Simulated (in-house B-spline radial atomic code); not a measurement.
# Hg²⁺: excited configurations

How much energy does it take to promote electrons of Hg²⁺ to other shells? Each configuration is solved by itself and compared with the reference.

Method: scalar-relativistic (spin-free one-electron X2C) r2SCAN, spin-polarised, spherical fractional occupations, Fermi nucleus, basis-set limit. Code: in-house B-spline radial atomic code version 1.

## 1. The atom as given

```
element       : mercury (Z = 80)
charge        : +2
electrons     : 78
configuration : [Xe] 4f14 5d10
Hamiltonian   : scalar-relativistic (X2C)
nucleus       : Fermi, rms radius 5.465 fm
```

Outer shells as boxes (Hund's rule):

[Xe] 4f14 5d10
```
[Xe] core
4f [↑↓][↑↓][↑↓][↑↓][↑↓][↑↓][↑↓]
5d [↑↓][↑↓][↑↓][↑↓][↑↓]
```

Where spins are not typed, each open shell is filled with up spins first.

Settings of the run:

```ini
Z = 80
electrons = 78.0
configuration = [Xe] 4f14 5d10
hamiltonian = x2c
method = r2scan
spin_polarised = True
nucleus = fermi
rms_radius = 5.4648
mass_number = 202
atomic_mass = 201.970643604
speed_of_light = 137.035999084
```

From the earlier run of the reference: total energy -19624.986315 hartree. Levels, eight at most:

| orbital | occupation | energy (eV) | <r> (bohr) |
| --- | --- | --- | --- |
| 5s down | 1 | -139.19 | 0.9068 |
| 5s up | 1 | -139.19 | 0.9068 |
| 4f down | 7 | -115.89 | 0.4829 |
| 4f up | 7 | -115.89 | 0.4829 |
| 5p down | 3 | -87.833 | 1.040 |
| 5p up | 3 | -87.833 | 1.040 |
| 5d down | 5 | -29.008 | 1.434 |
| 5d up | 5 | -29.008 | 1.434 |

## 2. Run with [Kr] 4d10 4f14 5s2 5p5 5d10 6f1

Changes to the settings of step 1:

```diff
@@ -2,3 +2,3 @@
 electrons = 78.0
-configuration = [Xe] 4f14 5d10
+configuration = [Kr] 4d10 4f14 5s2 5p5 5d10 6f1
 hamiltonian = x2c
```

Results of the run (chosen fields of its result record, rounded):

```text
{
  "status": "converged",
  "iterations": 9,
  "energy [hartree]": {"total": -19621.6693528, "kinetic": 22644.5592643, "nuclear": -49435.938266, "coulomb": 7546.80248631, "xc": -377.092837406},
  "orbitals [hartree, bohr; first row names the columns]": [
    ["name", "occ", "eps", "<r>"],
    ["1s up", 1.0, -3049.4263, 0.015742],
    ["1s down", 1.0, -3049.4178, 0.015742],
    ["2s up", 1.0, -542.40388, 0.069049],
    ["2s down", 1.0, -542.40161, 0.069048],
    ["2p up", 3.0, -470.01633, 0.062641],
    ["2p down", 3.0, -470.01041, 0.062641],
    ["3s up", 1.0, -130.10042, 0.17995],
    ["3s down", 1.0, -130.09768, 0.17995],
    ["3p up", 3.0, -108.97386, 0.18115],
    ["3p down", 3.0, -108.96978, 0.18115],
    ["3d up", 5.0, -85.694726, 0.16502],
    ["3d down", 5.0, -85.689946, 0.16502],
    ["4s up", 1.0, -29.817999, 0.39917],
    ["4s down", 1.0, -29.809144, 0.39919],
    ["4p up", 3.0, -22.817095, 0.42408],
    ["4p down", 3.0, -22.808599, 0.42405],
    ["4d up", 5.0, -14.202538, 0.44891],
    ["4d down", 5.0, -14.192654, 0.44872],
    ["4f up", 7.0, -4.79499, 0.48225],
    ["4f down", 7.0, -4.781784, 0.48148],
    ["5s up", 1.0, -5.628327, 0.90198],
    ["5s down", 1.0, -5.5708722, 0.90259],
    ["5p up", 3.0, -3.7183271, 1.028],
    ["5p down", 2.0, -3.6661701, 1.0309],
    ["5d up", 5.0, -1.4875906, 1.3614],
    ["5d down", 5.0, -1.4542721, 1.3727],
    ["6f up", 1.0, -0.16218033, 9.3421]
  ],
  "sum_r [bohr^k]": {"-1": 642.4445, "1": 48.18245, "2": 139.1194},
  "energy_minus_base [hartree]": 3.31696226
}
```

Wall time 1.1 s (1 thread, shared host).

energy_minus_base is the energy less that of the reference run. Meta-GGA runs start from a PBE run whose iterations are not counted.

Radial density 4πr²n(r) and radial functions P(r) = rR(r):

| r (bohr) | 4πr²n | 5p down | 6f up |
| --- | --- | --- | --- |
| 0.00239 | 49.31 | 0.0134 | 0.0000 |
| 0.00394 | 78.08 | 0.0284 | 0.0000 |
| 0.00650 | 106.4 | 0.0594 | 0.0000 |
| 0.0107 | 115.4 | 0.1177 | 0.0000 |
| 0.0177 | 100.4 | 0.2109 | 0.0001 |
| 0.0293 | 110.6 | 0.3027 | 0.0003 |
| 0.0483 | 150.2 | 0.2530 | 0.0016 |
| 0.0798 | 120.8 | -0.1014 | 0.0066 |
| 0.132 | 138.3 | -0.4304 | 0.0214 |
| 0.217 | 89.67 | 0.0892 | 0.0460 |
| 0.359 | 92.16 | 0.6128 | 0.0555 |
| 0.593 | 42.21 | -0.4585 | 0.0130 |
| 0.978 | 20.84 | -1.1524 | -0.0720 |
| 1.61 | 7.264 | -0.5004 | -0.1684 |
| 2.67 | 0.6505 | -0.0523 | -0.2634 |
| 4.40 | 0.04338 | -0.0008 | -0.1958 |
| 7.27 | 0.04538 | 0.0000 | 0.2130 |
| 12.0 | 0.1044 | 0.0000 | 0.3231 |
| 19.8 | 0.0009965 | 0.0000 | 0.0316 |
| 32.7 | 1.206e-08 | 0.0000 | 0.0001 |

Clear maxima of the radial density (full grid of the record): 0.011, 0.048, 0.13, 0.36, 9.3 bohr.

## 3. Run with [Xe] 4f14 5d9 6p1

Changes to the settings of step 2:

```diff
@@ -2,3 +2,3 @@
 electrons = 78.0
-configuration = [Kr] 4d10 4f14 5s2 5p5 5d10 6f1
+configuration = [Xe] 4f14 5d9 6p1
 hamiltonian = x2c
```

Results of the run:

```text
{
  "status": "converged",
  "iterations": 9,
  "energy [hartree]": {"total": -19624.4223593, "kinetic": 22648.0309683, "nuclear": -49465.5140057, "coulomb": 7570.52383188, "xc": -377.463153749},
  "orbitals [hartree, bohr; first row names the columns]": [
    ["name", "occ", "eps", "<r>"],
    ["1s up", 1.0, -3049.0616, 0.015742],
    ["1s down", 1.0, -3049.0608, 0.015742],
    ["2s up", 1.0, -542.07579, 0.069049],
    ["2s down", 1.0, -542.07104, 0.069049],
    ["2p up", 3.0, -469.6849, 0.062642],
    ["2p down", 3.0, -469.68077, 0.062642],
    ["3s up", 1.0, -129.77984, 0.17995],
    ["3s down", 1.0, -129.77892, 0.17995],
    ["3p up", 3.0, -108.65276, 0.18115],
    ["3p down", 3.0, -108.65134, 0.18115],
    ["3d up", 5.0, -85.375084, 0.16503],
    ["3d down", 5.0, -85.371851, 0.16503],
    ["4s up", 1.0, -29.498698, 0.39919],
    ["4s down", 1.0, -29.49423, 0.39922],
    ["4p up", 3.0, -22.498046, 0.42412],
    ["4p down", 3.0, -22.494085, 0.42413],
    ["4d up", 5.0, -13.884487, 0.449],
    ["4d down", 5.0, -13.879793, 0.44896],
    ["5s up", 1.0, -5.3370217, 0.90509],
    ["5s down", 1.0, -5.3099279, 0.90405],
    ["5p up", 3.0, -3.4415387, 1.0347],
    ["5p down", 3.0, -3.409698, 1.0331],
    ["4f up", 7.0, -4.4792756, 0.48288],
    ["4f down", 7.0, -4.4728614, 0.48246],
    ["5d up", 5.0, -1.2492196, 1.4003],
    ["5d down", 4.0, -1.2084018, 1.3905],
    ["6p up", 1.0, -0.62329923, 2.9198]
  ],
  "sum_r [bohr^k]": {"-1": 642.8136, "1": 41.72863, "2": 47.53963},
  "energy_minus_base [hartree]": 0.563955782
}
```

Run time: 0.56 s. Hardware: 1 thread, shared host.

## 4. Run with [Xe] 4f14 5d9 6d1

Changes to the settings of step 3:

```diff
@@ -2,3 +2,3 @@
 electrons = 78.0
-configuration = [Xe] 4f14 5d9 6p1
+configuration = [Xe] 4f14 5d9 6d1
 hamiltonian = x2c
```

Results of the run:

```text
{
  "status": "converged",
  "iterations": 9,
  "energy [hartree]": {"total": -19624.1017863, "kinetic": 22647.6412261, "nuclear": -49456.9894883, "coulomb": 7562.62282869, "xc": -377.376352795},
  "orbitals [hartree, bohr; first row names the columns]": [
    ["name", "occ", "eps", "<r>"],
    ["1s up", 1.0, -3049.1666, 0.015742],
    ["1s down", 1.0, -3049.1668, 0.015742],
    ["2s up", 1.0, -542.17842, 0.069049],
    ["2s down", 1.0, -542.17314, 0.069049],
    ["2p up", 3.0, -469.78735, 0.062642],
    ["2p down", 3.0, -469.78321, 0.062641],
    ["3s up", 1.0, -129.88163, 0.17995],
    ["3s down", 1.0, -129.88087, 0.17995],
    ["3p up", 3.0, -108.75453, 0.18115],
    ["3p down", 3.0, -108.75334, 0.18115],
    ["3d up", 5.0, -85.476817, 0.16503],
    ["3d down", 5.0, -85.473595, 0.16503],
    ["4s up", 1.0, -29.600378, 0.39919],
    ["4s down", 1.0, -29.596234, 0.39922],
    ["4p up", 3.0, -22.599656, 0.42411],
    ["4p down", 3.0, -22.596101, 0.42413],
    ["4d up", 5.0, -13.985962, 0.44898],
    ["4d down", 5.0, -13.98174, 0.44896],
    ["5s up", 1.0, -5.4382718, 0.90535],
    ["5s down", 1.0, -5.4114552, 0.90408],
    ["5p up", 3.0, -3.5437408, 1.0344],
    ["5p down", 3.0, -3.5114331, 1.0331],
    ["4f up", 7.0, -4.5806553, 0.48287],
    ["4f down", 7.0, -4.5747698, 0.48246],
    ["5d up", 5.0, -1.3448022, 1.3844],
    ["5d down", 4.0, -1.3092545, 1.3852],
    ["6d up", 1.0, -0.34681525, 4.5032]
  ],
  "sum_r [bohr^k]": {"-1": 642.7071, "1": 43.21087, "2": 60.21007},
  "energy_minus_base [hartree]": 0.8845288
}
```

It took 0.55 s on 1 thread, shared host.

## 5. Configuration [Xe] 4f14 5d9 6f1

Changes to the settings of step 4:

```diff
@@ -2,3 +2,3 @@
 electrons = 78.0
-configuration = [Xe] 4f14 5d9 6d1
+configuration = [Xe] 4f14 5d9 6f1
 hamiltonian = x2c
```

Results of the run:

```text
{
  "status": "converged",
  "iterations": 9,
  "energy [hartree]": {"total": -19623.8775138, "kinetic": 22647.4232207, "nuclear": -49448.4220126, "coulomb": 7554.43937783, "xc": -377.3180997},
  "orbitals [hartree, bohr; first row names the columns]": [
    ["name", "occ", "eps", "<r>"],
    ["1s up", 1.0, -3049.2738, 0.015742],
    ["1s down", 1.0, -3049.274, 0.015742],
    ["2s up", 1.0, -542.28535, 0.069049],
    ["2s down", 1.0, -542.28044, 0.069049],
    ["2p up", 3.0, -469.89437, 0.062642],
    ["2p down", 3.0, -469.89054, 0.062641],
    ["3s up", 1.0, -129.98804, 0.17995],
    ["3s down", 1.0, -129.98727, 0.17995],
    ["3p up", 3.0, -108.86091, 0.18115],
    ["3p down", 3.0, -108.85975, 0.18115],
    ["3d up", 5.0, -85.583204, 0.16503],
    ["3d down", 5.0, -85.58017, 0.16503],
    ["4s up", 1.0, -29.706249, 0.39918],
    ["4s down", 1.0, -29.702348, 0.39921],
    ["4p up", 3.0, -22.705516, 0.4241],
    ["4p down", 3.0, -22.702176, 0.42413],
    ["4d up", 5.0, -14.091752, 0.44897],
    ["4d down", 5.0, -14.087801, 0.44895],
    ["5s up", 1.0, -5.541814, 0.90525],
    ["5s down", 1.0, -5.5164463, 0.90392],
    ["5p up", 3.0, -3.6468254, 1.0343],
    ["5p down", 3.0, -3.6157064, 1.0328],
    ["4f up", 7.0, -4.6862374, 0.48282],
    ["4f down", 7.0, -4.6807129, 0.48243],
    ["5d up", 5.0, -1.4468074, 1.3812],
    ["5d down", 4.0, -1.4115551, 1.3827],
    ["6f up", 1.0, -0.16215883, 9.3592]
  ],
  "sum_r [bohr^k]": {"-1": 642.6, "1": 48.03853, "2": 138.949},
  "energy_minus_base [hartree]": 1.10880124
}
```

It took 0.54 s on 1 thread, shared host.

## 6. Run with [Kr] 4d10 4f14 5s2 5p5 5d10 6s1

Changes to the settings of step 5:

```diff
@@ -2,3 +2,3 @@
 electrons = 78.0
-configuration = [Xe] 4f14 5d9 6f1
+configuration = [Kr] 4d10 4f14 5s2 5p5 5d10 6s1
 hamiltonian = x2c
```

Results of the run:

```text
{
  "status": "converged",
  "iterations": 9,
  "energy [hartree]": {"total": -19622.5661992, "kinetic": 22645.8234917, "nuclear": -49458.9322663, "coulomb": 7567.88260104, "xc": -377.340025617},
  "orbitals [hartree, bohr; first row names the columns]": [
    ["name", "occ", "eps", "<r>"],
    ["1s up", 1.0, -3049.1477, 0.015742],
    ["1s down", 1.0, -3049.1378, 0.015742],
    ["2s up", 1.0, -542.13043, 0.069049],
    ["2s down", 1.0, -542.12806, 0.069049],
    ["2p up", 3.0, -469.74283, 0.062641],
    ["2p down", 3.0, -469.73676, 0.062641],
    ["3s up", 1.0, -129.82802, 0.17995],
    ["3s down", 1.0, -129.82478, 0.17995],
    ["3p up", 3.0, -108.70143, 0.18115],
    ["3p down", 3.0, -108.69687, 0.18115],
    ["3d up", 5.0, -85.422384, 0.16502],
    ["3d down", 5.0, -85.417271, 0.16502],
    ["4s up", 1.0, -29.546211, 0.39918],
    ["4s down", 1.0, -29.536042, 0.39919],
    ["4p up", 3.0, -22.545513, 0.42411],
    ["4p down", 3.0, -22.535515, 0.42405],
    ["4d up", 5.0, -13.931347, 0.44896],
    ["4d down", 5.0, -13.919668, 0.44873],
    ["4f up", 7.0, -4.5240102, 0.48232],
    ["4f down", 7.0, -4.5089368, 0.4815],
    ["5s up", 1.0, -5.358713, 0.90206],
    ["5s down", 1.0, -5.2992088, 0.90258],
    ["5p up", 3.0, -3.4489909, 1.0302],
    ["5p down", 2.0, -3.3945195, 1.0311],
    ["5d up", 5.0, -1.2350858, 1.3906],
    ["5d down", 5.0, -1.1874572, 1.3867],
    ["6s up", 1.0, -0.94488369, 2.286]
  ],
  "sum_r [bohr^k]": {"-1": 642.7343, "1": 41.35038, "2": 44.58773},
  "energy_minus_base [hartree]": 2.42011583
}
```

It took 0.57 s on 1 thread, shared host.

## 7. Energies above the reference

| net move | configuration | 2|M_S|+1 | energy above the reference (eV) | largest <r> (bohr) |
| --- | --- | --- | --- | --- |
| 5d → 6p | [Xe] 4f14 5d9 6p1 | 3 | 15.346 | 2.92 |
| 5d → 6d | [Xe] 4f14 5d9 6d1 | 3 | 24.069 | 4.50 |
| 5d → 6f | [Xe] 4f14 5d9 6f1 | 3 | 30.172 | 9.36 |
| 5p → 6s | [Kr] 4d10 4f14 5s2 5p5 5d10 6s1 | 3 | 65.855 | 2.29 |
| 5p → 6f | [Kr] 4d10 4f14 5s2 5p5 5d10 6f1 | 3 | 90.259 | 9.34 |

**Reading.** At the bottom stands 5d → 6p (15.346 eV), at the top 5p → 6f (90.259 eV). 2 of them lie more than 60 % above minus the reference's highest level (29.008 eV), in the range where a state can decay by emitting an electron. The reference has 2|M_S|+1 = 1; 5 of the configurations differ from it in spin. These are spherical averages at the typed spins, not spectroscopic levels.
